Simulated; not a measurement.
# BeAu: from a guess to a relaxed structure

Where does this trial cell of BeAu go when cell and atoms are let free?

Computed with an electronic-structure code (DFT PBE, scalar-relativistic, plane waves, PAW, unless a step's input says otherwise).

### Step 1. The starting structure

Symmetry: Fm-3m, No. 225, cubic system. The conventional cell has a = 4.459 Å, b = 4.459 Å, c = 4.459 Å, α = 90.00°, β = 90.00°, γ = 90.00°. Be (site symmetry m-3m) has 6 Au at 2.23 Å as nearest neighbours. Around Au (site symmetry m-3m) lie 6 Be at 2.23 Å.

Coordinates:

```cif
data_structure
_symmetry_space_group_name_H-M 'Fm-3m'
_symmetry_Int_Tables_number 225
_cell_length_a 4.4592
_cell_length_b 4.4592
_cell_length_c 4.4592
_cell_angle_alpha 90.000
_cell_angle_beta 90.000
_cell_angle_gamma 90.000
_cell_volume 88.67
loop_
_atom_site_label
_atom_site_type_symbol
_atom_site_symmetry_multiplicity
_atom_site_Wyckoff_symbol
_atom_site_fract_x
_atom_site_fract_y
_atom_site_fract_z
_atom_site_occupancy
Be1 Be 4 a 0.00000 0.00000 0.00000 1
Au1 Au 4 b 0.50000 0.00000 0.00000 1
```

A structure generator made this guess: species swapped into a database cell of CuBr (Fm-3m, No. 225), with Be on the Cu sites and Au on the Br sites. Its size is a rough estimate.

### Step 2. Probe: one point on a coarse mesh

input.yaml reads:

```yaml
crystal:
  lattice:
    - [0.0, 2.22958621, 2.22958621]
    - [2.22958621, 0.0, 2.22958621]
    - [2.22958621, 2.22958621, 0.0]
  atoms:
    - { symbol: Be, position: [0.0, 0.0, 0.0] }
    - { symbol: Au, position: [0.5, 0.5, 0.5] }
basis:
  ecutwfc: 420
kpoints:
  mp_grid: { grid: [6, 6, 6] }
hamiltonian:
  xc: pbe
scf:
  occupations: { method: gaussian, width: 0.1 }
  lower_state_search: "off"
output:
  forces: true
  stress: true
  eigenvalues: true
```

Started as:

```console
> dft run input.yaml --threads 1 --pin off --max-ram 2048MiB --backend cpu --events-out ev --progress --plain --runs-dir out
```

What it wrote, cut to the lines that bear on the results:

```text
[...]
SCF converged after 6 iterations
Free energy (F): -13241.069293 eV
[...]
E sigma→0 (E₀):  -13241.065465 eV
Entropy (-TS):   -0.007657 eV (-3.829 meV/atom)
Fermi energy:    20.036266 eV
[...]
--- Forces (eV/Å), atoms counted from 1 ---
  atom   1  Be    -0.00000000     0.00000000     0.00000000
  atom   2  Au     0.00000000    -0.00000000     0.00000000
[...]
--- Stress (GPa, compression-positive) ---
       50.918999       0.000000      -0.000000
        0.000000      50.918999      -0.000000
        0.000000       0.000000      50.918999
  P = ⅓ Tr σ = 50.9190 GPa (509.190 kbar)
--- Band table (eV; the first three rows and the last of 16) ---
  k-point 0: bands = ["-87.1336", "-38.5519", "-38.5519", "-38.5519", "8.0081", "13.6613", "13.6613", "13.6613", "14.2469", "14.2469", "25.1348", "25.1348", "25.1348", "31.1294", "38.4803"]
[...]
```

It took 0.64 s on 1 thread of Arm Neoverse V1, shared host; peak memory 0.26 GiB.

From the probe: pressure 50.9 GPa, largest force 0.00 eV/Å, gap on this mesh none (metal). A guess like this is first relaxed loosely on the coarse mesh.

### Step 3. Rough relaxation on the coarse mesh

input.yaml: that of step 2 with these lines changed.

```diff
@@ -21 +21,6 @@
   eigenvalues: true
+relax:
+  adjacent_minimum: "off"
+  f_tol: 0.04
+  max_steps: 70
+  cell: { stress_tol: 0.4 }
```

Started as:

```console
> dft run input.yaml --threads 1 --pin off --max-ram 2048MiB --backend cpu --events-out ev --progress --plain --runs-dir out
```

What it wrote:

```text
Warning: RAYON_NUM_THREADS=1 ignored (pool sized by the plan → 1); use --threads N
Engine: dft, aarch64-unknown-linux-gnu
Pseudopotentials: kind: paw
Pseudopotential: Be, paw, valence charge 2, recommended cutoff 420 eV (normal), Be.paw
Pseudopotential: Au, paw, valence charge 19, recommended cutoff 420 eV (normal), Au.paw
Functional definition: PBE
  parameter kappa = 0.804
  parameter beta = 0.06672455060314922
  exchange = pbe_x(kappa = kappa, mu = beta*pi^2/3)
  correlation = pbe_c(beta = beta)
Crystal: 2 atoms, lattice volume = 22.167 Å³
Basis set: ecut = 420 eV, 411 PW (Γ), exchange–correlation on 48×48×48 points (8 copies of the dense FFT grid, shifted against one another)
Bands: 15, of which v1, the nominal top of the filled ones, is band 11 counted from 1 (10 counted from 0)
Symmetry: 48 space group operations
Space group: Fm-3m (ITA 225), of the structure as read, at distance tolerance 2.8e-5 Å
k-points: 16 of 216
Non-local potential: Be, projectors of the file, l = 0: 2, l = 1: 2, l = 2: 1
Non-local potential: Au, projectors of the file, l = 0: 3, l = 1: 2, l = 2: 2, l = 3: 1
PAW form: soft (Blöchl's): semilocal exchange-correlation on the pseudo side does not see the compensation charge
PAW one-centre angular grid: Be, 110 points (default); XC on 64 Gauss nodes
PAW one-centre angular grid: Au, 590 points (default); XC on 64 Gauss nodes
Initial density: superposition of atomic densities (neutral atoms: chi_scale 0, normalization atom), corrected by the library's trained network
Initial wavefunctions: pseudopotential atomic-orbital guess
Functional: x = pbe(κ = 0.804, μ = 0.2195149727645171), c = pbe(β = 0.06672455060314922)
SCF iter   1: F=—  HF=-13241.069049 eV  |F-HF|=—  |Δ(HF+E_count)|=         —  Δρ=2.49e-3  dr2=4.73e-4  ethr=1.77e-3  ⟨swp⟩=5.2  Hψ=1203  notcnv=0
preconditioner: auto → none  [insulator: Δε(μ)=0.107 eV  Ē_g=13.687 eV  σ=0.100 eV  W_gap=0.50  n_scr=8 (ndim 8)  ℏωp=28.4 eV  f_vac=0.000  D(μ)=1.53/eV (n_scr^D=14)  ε∞_Penn≈5.3]
SCF iter   2: F=—  HF=-13241.069272 eV  |F-HF|=—  |Δ(HF+E_count)|=   2.23e-4  Δρ=1.33e-3  dr2=1.17e-4  ethr=2.25e-6  ⟨swp⟩=1.8  Hψ=438  notcnv=0
SCF iter   3: F=—  HF=-13241.069323 eV  |F-HF|=—  |Δ(HF+E_count)|=   5.17e-5  Δρ=6.46e-4  dr2=1.06e-4  ethr=5.55e-7  ⟨swp⟩=2.0  Hψ=383  notcnv=0
SCF iter   4: F=—  HF=-13241.069292 eV  |F-HF|=—  |Δ(HF+E_count)|=   3.08e-5  Δρ=6.29e-5  dr2=8.90e-7  ethr=5.06e-7  ⟨swp⟩=2.3  Hψ=330  notcnv=0
SCF iter   5: F=—  HF=-13241.069293 eV  |F-HF|=—  |Δ(HF+E_count)|=   9.01e-7  Δρ=1.16e-5  dr2=9.20e-9  ethr=4.24e-9  ⟨swp⟩=2.2  Hψ=386  notcnv=0
SCF iter   6: F=-13241.069293 eV  HF=-13241.069293 eV  |F-HF|=5.09e-11  |Δ(HF+E_count)|=   3.93e-9  Δρ=1.16e-6  dr2=6.39e-11  ethr=4.38e-11  ⟨swp⟩=3.1  Hψ=796  notcnv=0
SCF 1 converged in 6 iterations: F = -13241.069293 eV  dr2 = 6.39e-11
relax step   1: F+E_penalty+E_count = -13241.06929338 eV  Δ(F+E_penalty+E_count) = +0.000e0 eV  max|allowed force component| = 4.487e-29 eV/Å  Δτ_max = 0.0000 Å  P = +50.919 GPa  Ω = 22.167 Å³  (6 SCF iters, dr2 threshold 1.00e-7 eV, accepted)
Crystal: 2 atoms, lattice volume = 25.569 Å³
Basis set: ecut = 420 eV, 531 PW (Γ), exchange–correlation on 48×48×48 points (8 copies of the dense FFT grid, shifted against one another)
Initial density: handed on by an earlier stage of this run
Initial wavefunctions: those handed on with the density
iter 1 solved again at ethr=8.17e-4 eV; its pass at ethr=3.10e-3 eV (dr2=1.72e-1 eV) is discarded
SCF iter   1: F=—  HF=-13241.795266 eV  |F-HF|=—  |Δ(HF+E_count)|=         —  Δρ=2.16e-2  dr2=1.75e-1  ethr=8.17e-4  ⟨swp⟩=1.0  Hψ=1560  notcnv=0
preconditioner: auto → none  [metal: Δε(μ)=0.037 eV  Ē_g=12.632 eV  σ=0.100 eV  W_gap=0.21  n_scr=8 (ndim 8)  ℏωp=26.5 eV  f_vac=0.000  D(μ)=2.30/eV (n_scr^D=26)]
SCF iter   2: F=—  HF=-13241.749767 eV  |F-HF|=—  |Δ(HF+E_count)|=   4.55e-2  Δρ=1.36e-2  dr2=3.70e-2  ethr=8.17e-4  ⟨swp⟩=2.0  Hψ=408  notcnv=0
SCF iter   3: F=—  HF=-13241.738931 eV  |F-HF|=—  |Δ(HF+E_count)|=   1.08e-2  Δρ=3.88e-3  dr2=2.72e-3  ethr=1.76e-4  ⟨swp⟩=2.6  Hψ=524  notcnv=0  defer=4
SCF iter   4: F=—  HF=-13241.737934 eV  |F-HF|=—  |Δ(HF+E_count)|=   9.97e-4  Δρ=5.65e-4  dr2=2.68e-5  ethr=1.29e-5  ⟨swp⟩=2.6  Hψ=351  notcnv=0  defer=4
SCF iter   5: F=—  HF=-13241.737934 eV  |F-HF|=—  |Δ(HF+E_count)|=   2.56e-7  Δρ=7.29e-5  dr2=7.04e-7  ethr=1.28e-7  ⟨swp⟩=1.8  Hψ=309  notcnv=0  defer=4
SCF iter   6: F=-13241.737933 eV  HF=-13241.737933 eV  |F-HF|=2.73e-9  |Δ(HF+E_count)|=   2.35e-7  Δρ=7.78e-6  dr2=5.43e-9  ethr=9.52e-10  ⟨swp⟩=6.5  Hψ=1192  notcnv=0
SCF 2 converged in 6 iterations: F = -13241.737933 eV  dr2 = 5.43e-9
relax step   2: F+E_penalty+E_count = -13241.73793337 eV  Δ(F+E_penalty+E_count) = -6.686e-1 eV  max|allowed force component| = 1.896e-29 eV/Å  Δτ_max = 0.0000 Å  P = +16.241 GPa  Ω = 25.569 Å³  energy of the carried Pulay correction = -1.329e-3 eV  (6 SCF iters, dr2 threshold 2.00e-7 eV, accepted)
Crystal: 2 atoms, lattice volume = 27.545 Å³
Basis set: ecut = 420 eV, 537 PW (Γ), exchange–correlation on 48×48×48 points (8 copies of the dense FFT grid, shifted against one another)
iter 1 solved again at ethr=2.45e-4 eV; its pass at ethr=3.10e-3 eV (dr2=5.14e-2 eV) is discarded
SCF iter   1: F=—  HF=-13241.877839 eV  |F-HF|=—  |Δ(HF+E_count)|=         —  Δρ=1.11e-2  dr2=5.22e-2  ethr=2.45e-4  ⟨swp⟩=1.0  Hψ=1500  notcnv=0
preconditioner: auto → none  [insulator: Δε(μ)=0.116 eV  Ē_g=11.873 eV  σ=0.100 eV  W_gap=0.59  n_scr=8 (ndim 8)  ℏωp=25.5 eV  f_vac=0.000  D(μ)=2.18/eV (n_scr^D=26)  ε∞_Penn≈5.6]
SCF iter   2: F=—  HF=-13241.865811 eV  |F-HF|=—  |Δ(HF+E_count)|=   1.20e-2  Δρ=7.70e-3  dr2=1.45e-2  ethr=2.45e-4  ⟨swp⟩=2.1  Hψ=408  notcnv=0
SCF iter   3: F=—  HF=-13241.861782 eV  |F-HF|=—  |Δ(HF+E_count)|=   4.03e-3  Δρ=1.95e-3  dr2=7.05e-4  ethr=6.89e-5  ⟨swp⟩=2.6  Hψ=443  notcnv=0
SCF iter   4: F=—  HF=-13241.861526 eV  |F-HF|=—  |Δ(HF+E_count)|=   2.56e-4  Δρ=2.12e-4  dr2=3.43e-6  ethr=3.36e-6  ⟨swp⟩=2.2  Hψ=373  notcnv=0
SCF iter   5: F=—  HF=-13241.861514 eV  |F-HF|=—  |Δ(HF+E_count)|=   1.13e-5  Δρ=3.46e-5  dr2=1.31e-7  ethr=9.52e-10  ⟨swp⟩=7.1  Hψ=1313  notcnv=0
SCF iter   6: F=-13241.861514 eV  HF=-13241.861514 eV  |F-HF|=1.22e-9  |Δ(HF+E_count)|=   3.17e-8  Δρ=6.14e-6  dr2=2.42e-9  ethr=6.22e-10  ⟨swp⟩=2.1  Hψ=849  notcnv=0
SCF 3 converged in 6 iterations: F = -13241.861514 eV  dr2 = 2.42e-9
relax step   3: F+E_penalty+E_count = -13241.86151433 eV  Δ(F+E_penalty+E_count) = -1.236e-1 eV  max|allowed force component| = 1.911e-29 eV/Å  Δτ_max = 0.0000 Å  P = +4.659 GPa  Ω = 27.545 Å³  energy of the carried Pulay correction = -2.018e-3 eV  (6 SCF iters, dr2 threshold 2.00e-7 eV, accepted)
Crystal: 2 atoms, lattice volume = 28.428 Å³
iter 1 solved again at ethr=4.12e-5 eV; its pass at ethr=3.10e-3 eV (dr2=8.65e-3 eV) is discarded
SCF iter   1: F=—  HF=-13241.878678 eV  |F-HF|=—  |Δ(HF+E_count)|=         —  Δρ=4.63e-3  dr2=9.56e-3  ethr=4.12e-5  ⟨swp⟩=1.0  Hψ=1471  notcnv=0
preconditioner: auto → none  [insulator: Δε(μ)=0.124 eV  Ē_g=11.531 eV  σ=0.100 eV  W_gap=0.61  n_scr=14 (ndim 8)  ℏωp=25.1 eV  f_vac=0.000  D(μ)=1.96/eV (n_scr^D=14)  ε∞_Penn≈5.7]
SCF iter   2: F=—  HF=-13241.876571 eV  |F-HF|=—  |Δ(HF+E_count)|=   2.11e-3  Δρ=3.29e-3  dr2=2.84e-3  ethr=4.12e-5  ⟨swp⟩=2.0  Hψ=335  notcnv=0
SCF iter   3: F=—  HF=-13241.875778 eV  |F-HF|=—  |Δ(HF+E_count)|=   7.94e-4  Δρ=8.06e-4  dr2=1.18e-4  ethr=1.35e-5  ⟨swp⟩=2.2  Hψ=350  notcnv=0
SCF iter   4: F=—  HF=-13241.875741 eV  |F-HF|=—  |Δ(HF+E_count)|=   3.69e-5  Δρ=7.72e-5  dr2=3.94e-7  ethr=5.63e-7  ⟨swp⟩=2.1  Hψ=373  notcnv=0
SCF iter   5: F=-13241.875741 eV  HF=-13241.875741 eV  |F-HF|=2.05e-8  |Δ(HF+E_count)|=   2.11e-7  Δρ=1.74e-5  dr2=4.18e-8  ethr=9.52e-10  ⟨swp⟩=5.1  Hψ=1128  notcnv=0
SCF 4 converged in 5 iterations: F = -13241.875741 eV  dr2 = 4.18e-8
relax step   4: F+E_penalty+E_count = -13241.87574082 eV  Δ(F+E_penalty+E_count) = -1.423e-2 eV  max|allowed force component| = 1.494e-29 eV/Å  Δτ_max = 0.0000 Å  P = +0.708 GPa  Ω = 28.428 Å³  energy of the carried Pulay correction = -2.309e-3 eV  (5 SCF iters, dr2 threshold 2.00e-7 eV, accepted)
Crystal: 2 atoms, lattice volume = 28.601 Å³
iter 1 solved again at ethr=1.31e-6 eV; its pass at ethr=3.10e-3 eV (dr2=2.75e-4 eV) is discarded
SCF iter   1: F=—  HF=-13241.876157 eV  |F-HF|=—  |Δ(HF+E_count)|=         —  Δρ=8.80e-4  dr2=3.45e-4  ethr=1.31e-6  ⟨swp⟩=2.4  Hψ=1418  notcnv=0
preconditioner: auto → none  [insulator: Δε(μ)=0.134 eV  Ē_g=11.435 eV  σ=0.100 eV  W_gap=0.64  n_scr=14 (ndim 8)  ℏωp=25.0 eV  f_vac=0.000  D(μ)=1.91/eV (n_scr^D=14)  ε∞_Penn≈5.8]
SCF iter   2: F=—  HF=-13241.876092 eV  |F-HF|=—  |Δ(HF+E_count)|=   6.55e-5  Δρ=6.30e-4  dr2=1.04e-4  ethr=1.31e-6  ⟨swp⟩=2.0  Hψ=338  notcnv=0
SCF iter   3: F=—  HF=-13241.876066 eV  |F-HF|=—  |Δ(HF+E_count)|=   2.55e-5  Δρ=1.56e-4  dr2=4.28e-6  ethr=4.97e-7  ⟨swp⟩=2.4  Hψ=377  notcnv=0
SCF iter   4: F=-13241.876065 eV  HF=-13241.876065 eV  |F-HF|=7.38e-9  |Δ(HF+E_count)|=   1.73e-6  Δρ=1.50e-5  dr2=1.51e-8  ethr=9.52e-10  ⟨swp⟩=3.2  Hψ=962  notcnv=0
SCF 5 converged in 4 iterations: F = -13241.876065 eV  dr2 = 1.51e-8
relax step   5: F+E_penalty+E_count = -13241.87606458 eV  Δ(F+E_penalty+E_count) = -3.238e-4 eV  max|allowed force component| = 1.482e-29 eV/Å  Δτ_max = 0.0000 Å  P = -0.001 GPa  Ω = 28.601 Å³  energy of the carried Pulay correction = -2.364e-3 eV  (4 SCF iters, dr2 threshold 2.00e-7 eV, accepted)
Initial wavefunctions: pseudopotential atomic-orbital guess (no wavefunctions were taken with the density)
iter 1 solved again at ethr=4.77e-7 eV; its pass at ethr=3.10e-3 eV (dr2=1.00e-4 eV) is discarded
SCF iter   1: F=—  HF=-13241.871156 eV  |F-HF|=—  |Δ(HF+E_count)|=         —  Δρ=3.17e-3  dr2=7.90e-5  ethr=4.77e-7  ⟨swp⟩=2.8  Hψ=1802  notcnv=0
preconditioner: auto → none  [insulator: Δε(μ)=0.137 eV  Ē_g=11.425 eV  σ=0.100 eV  W_gap=0.65  n_scr=14 (ndim 8)  ℏωp=25.0 eV  f_vac=0.000  D(μ)=1.90/eV (n_scr^D=14)  ε∞_Penn≈5.8]
SCF iter   2: F=—  HF=-13241.878577 eV  |F-HF|=—  |Δ(HF+E_count)|=   7.42e-3  Δρ=1.59e-3  dr2=2.29e-5  ethr=3.76e-7  ⟨swp⟩=2.1  Hψ=323  notcnv=0
SCF iter   3: F=—  HF=-13241.880828 eV  |F-HF|=—  |Δ(HF+E_count)|=   2.25e-3  Δρ=4.43e-4  dr2=1.78e-5  ethr=1.09e-7  ⟨swp⟩=2.0  Hψ=341  notcnv=0
SCF iter   4: F=—  HF=-13241.880959 eV  |F-HF|=—  |Δ(HF+E_count)|=   1.31e-4  Δρ=2.07e-5  dr2=1.16e-7  ethr=8.46e-8  ⟨swp⟩=2.3  Hψ=324  notcnv=0
SCF iter   5: F=—  HF=-13241.880960 eV  |F-HF|=—  |Δ(HF+E_count)|=   9.95e-7  Δρ=4.51e-6  dr2=4.47e-9  ethr=5.51e-10  ⟨swp⟩=2.1  Hψ=372  notcnv=0
SCF iter   6: F=-13241.880960 eV  HF=-13241.880960 eV  |F-HF|=9.09e-11  |Δ(HF+E_count)|=   2.09e-9  Δρ=6.46e-7  dr2=6.53e-11  ethr=6.10e-12  ⟨swp⟩=4.1  Hψ=753  notcnv=0
SCF 6 converged in 6 iterations: F = -13241.880960 eV  dr2 = 6.53e-11
relax step   6: F+E_penalty+E_count = -13241.88096040 eV  Δ(F+E_penalty+E_count) = -4.896e-3 eV  max|allowed force component| = 2.211e-29 eV/Å  Δτ_max = 0.0000 Å  P = +0.328 GPa  Ω = 28.601 Å³  stress off target by 3.28e-1 GPa  SCF on the basis re-selected at this cell (its energy is not comparable with the rows above)  (6 SCF iters)
basis re-selected at this cell: Δ(F+E_penalty+E_count) = -4.896e-3 eV, ΔP = +0.329 GPa vs the last step (what re-selecting the basis moved, of the pressure what is left beyond the Pulay correction that the steps carried, after the strain that the cell walked since its last selection, with what the two solves' SCF thresholds leave and, on support functions, any second-order correction that the steps lacked; it is no measure of the basis error at this ecutwfc). This SCF's stress stands 3.28e-1 GPa from its target on what of the cell is left free (relax.cell.stress_tol is 4.00e-1 GPa) and its largest allowed force component is 2.21e-29 eV/Å (relax.f_tol is 4.00e-2 eV/Å): within both
SCF converged after 6 iterations
Free energy (F): -13241.880960 eV
Harris-Foulkes:  -13241.880960 eV  (|F-HF|=9.09e-11)
Internal energy: -13241.871447 eV  (E = F + TS)
E sigma→0 (E₀):  -13241.876204 eV
Entropy (-TS):   -0.009513 eV (-4.757 meV/atom)
Fermi energy:    14.276573 eV
--- Per-component energies (eV) ---
  E_band       = -318.061250
  E_kinetic    = 623.082311
  E_local      = -2287.402309  (includes V_loc(G=0)·N_el)
  E_nonlocal   = 75.811334
  E_hartree    = 964.122560
  E_xc         = -247.683240
  E_vxc        = -295.941920  (∫ρ·V_xc dr)
  E_paw        = -9765.025816  (= ΣΔE_a)
  E_vpaw       = -361.856855  (= ΣTr[D̂ρ^β])
  E_aug_tail   = 0.001370  (compensation charges beyond the density's cutoff)
  E_ewald      = -2604.777657
  E_smearing   = -0.009513  (= −TS)
  E_closure    = 0.000000  (closes the sum)
  Σ components = -13241.880960   (vs F -13241.880960, Δ=0.00e0)
--- Forces (eV/Å), atoms counted from 1 ---
  atom   1  Be    -0.00000000    -0.00000000    -0.00000000
  atom   2  Au     0.00000000     0.00000000     0.00000000
  max |Σ_I F_I| component: 4.41e-29 eV/Å
--- Stress (GPa, compression-positive) ---
        0.328039       0.000000       0.000000
        0.000000       0.328039       0.000000
        0.000000       0.000000       0.328039
  P = ⅓ Tr σ = 0.3280 GPa (3.280 kbar)
--- Band table (eV; the first three rows and the last of 16) ---
  k-point 0: bands = ["-91.8333", "-43.2370", "-43.2370", "-43.2370", "4.6658", "9.3797", "9.3797", "9.3797", "9.6757", "9.6757", "19.2911", "19.2911", "19.2911", "25.7066", "29.2277"]
  k-point 1: bands = ["-91.8332", "-43.2432", "-43.2380", "-43.2380", "5.2197", "9.2314", "9.3241", "9.3241", "9.6964", "9.6964", "18.0517", "19.9379", "19.9379", "25.1477", "28.1960"]
  k-point 2: bands = ["-91.8329", "-43.2554", "-43.2400", "-43.2400", "6.5405", "8.8821", "8.8821", "9.2881", "10.1772", "10.1772", "14.8869", "21.3605", "21.3605", "23.8545", "25.3047"]
  k-point 15: bands = ["-91.8325", "-43.2572", "-43.2505", "-43.2470", "7.6164", "8.6992", "9.4624", "9.5088", "10.7492", "13.1715", "13.2784", "15.1035", "16.6021", "23.8064", "25.9144"]
--- Relaxed structure (5 steps of the walk, 5 accepted, 1 SCFs on fresh bases) ---
  F+E_penalty+E_count = -13241.88096040 eV   max|allowed force component| = 2.211e-29 eV/Å   (the final SCF, on the basis selected at the relaxed cell)
  cell:  # Å, volume = 28.6013 Å³
    - [4.961618520464305e-33, 2.4272720572953506, 2.4272720572953506]
    - [2.427272057295351, 6.388322682810624e-33, 2.4272720572953506]
    - [2.427272057295351, 2.4272720572953506, 4.4584505287836415e-33]
  atoms:
    - { symbol: Be, position: [-1.7995958320712457e-36, 1.439676665671964e-35, 3.2392724977642435e-35] }
    - { symbol: Au, position: [0.5, 0.5, 0.5] }
```

Run time: 3.7 s. Hardware: 1 thread of Arm Neoverse V1, shared host; peak memory 0.27 GiB.

Step by step:

```csv
step,E - E(step 1) (eV/cell),largest force component (eV/Å),pressure (GPa),volume (Å³)
1,0.0000,0.0000,50.92,22.17
2,-0.6686,0.0000,16.24,25.57
3,-0.7922,0.0000,4.66,27.55
4,-0.8064,0.0000,0.71,28.43
5,-0.8068,0.0000,0.00,28.60
6,-0.8117,0.0000,0.33,28.60
```

Step 1 is the start. Step 6 repeats the geometry before it on a plane-wave basis chosen anew for that cell, so its energy need not be comparable with the rows above.

Lengths and angles in the start's conventional setting:

|  | before | after | change |
| --- | --- | --- | --- |
| a (Å) | 4.459 | 4.855 | +8.9 % |
| b (Å) | 4.459 | 4.855 | +8.9 % |
| c (Å) | 4.459 | 4.855 | +8.9 % |
| volume (Å³/atom) | 11.08 | 14.30 | +29.0 % |
| shortest distance (Å) | 2.230 | 2.427 | +8.9 % |
| space group (0.01 Å) | Fm-3m | Fm-3m | same |

Forces and stress were held to the start's 48 operations: a distortion of lower symmetry was not tested.

(Continued in part 2 of 2.)
